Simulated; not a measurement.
# Ni3Sn4: the cost of one run

Computed with an electronic-structure code (DFT PBEsol, scalar-relativistic, plane waves, PAW, unless a step's input says otherwise).

## Step 1: The structure to begin with

The structure is monoclinic, space group C2/m (No. 12). The conventional cell has a = 12.214 Å, b = 4.060 Å, c = 5.219 Å, α = 90.00°, β = 105.00°, γ = 90.00°. Around Ni (site symmetry 2/m) lie 6 Sn at 2.54 to 2.61 Å and 2 Ni at 2.75 Å. Ni (site symmetry m) is surrounded by 3 Ni at 2.65 to 2.75 Å and 7 Sn at 2.65 to 2.77 Å. Sn (site symmetry m) has 5 Ni at 2.54 to 2.68 Å as nearest neighbours. Sn (site symmetry m) has 5 Ni at 2.61 to 2.77 Å and 1 Sn at 2.93 Å as nearest neighbours.

As a file:

```cif
data_structure
_symmetry_space_group_name_H-M 'P 1'
_symmetry_Int_Tables_number 1
_cell_length_a 6.4356
_cell_length_b 6.4356
_cell_length_c 5.2190
_cell_angle_alpha 104.218
_cell_angle_beta 104.218
_cell_angle_gamma 36.774
_cell_volume 124.99
loop_
_atom_site_label
_atom_site_type_symbol
_atom_site_fract_x
_atom_site_fract_y
_atom_site_fract_z
_atom_site_occupancy
Ni1 Ni 0.00000 0.00000 0.00000 1
Ni2 Ni 0.21470 0.21470 0.33690 1
Ni3 Ni 0.78530 0.78530 0.66310 1
Sn1 Sn 0.17180 0.17180 0.81230 1
Sn2 Sn 0.82820 0.82820 0.18770 1
Sn3 Sn 0.42860 0.42860 0.68640 1
Sn4 Sn 0.57140 0.57140 0.31360 1
```

The structure rests on an entry of the Crystallography Open Database; cell or positions may have been set otherwise for this series.

## Step 2: Relaxing cell and atoms: Ni3Sn4, no spin

The input, input.yaml:

```yaml
crystal:
  lattice:
    - [6.107, -2.03, 0.0]
    - [6.107, 2.03, 0.0]
    - [-1.3507765964, 0.0, 5.0411668874]
  atoms:
    - { symbol: Ni, position: [0.0, 0.0, 0.0] }
    - { symbol: Ni, position: [0.2147, 0.2147, 0.3369] }
    - { symbol: Ni, position: [0.7853, 0.7853, 0.6631] }
    - { symbol: Sn, position: [0.1718, 0.1718, 0.8123] }
    - { symbol: Sn, position: [0.8282, 0.8282, 0.1877] }
    - { symbol: Sn, position: [0.4286, 0.4286, 0.6864] }
    - { symbol: Sn, position: [0.5714, 0.5714, 0.3136] }
scf:
  occupations: { method: gaussian, width: 0.1 }
output:
  forces: true
  stress: true
  eigenvalues: true
  write_density: true
  write_potential: true
  elf: true
  volumetric_format: npy
kpoints:
  mp_grid: { grid: [12, 12, 10] }
hamiltonian:
  xc: pbesol
relax:
  f_tol: 0.003
  max_steps: 60
  cell: { stress_tol: 0.02 }
```

The run is started by

```console
$ dft run input.yaml --threads 8 --pin off --max-ram 24576MiB --backend cpu --events-out ev --progress --plain --runs-dir out
```

**Question.** How long does this run take on 8 threads of Intel Xeon Platinum 8259CL at 2.50GHz (Skylake/Cascade Lake), shared host, and how much memory does it need?

About 2.8 min, with a peak of 2.5 GiB.
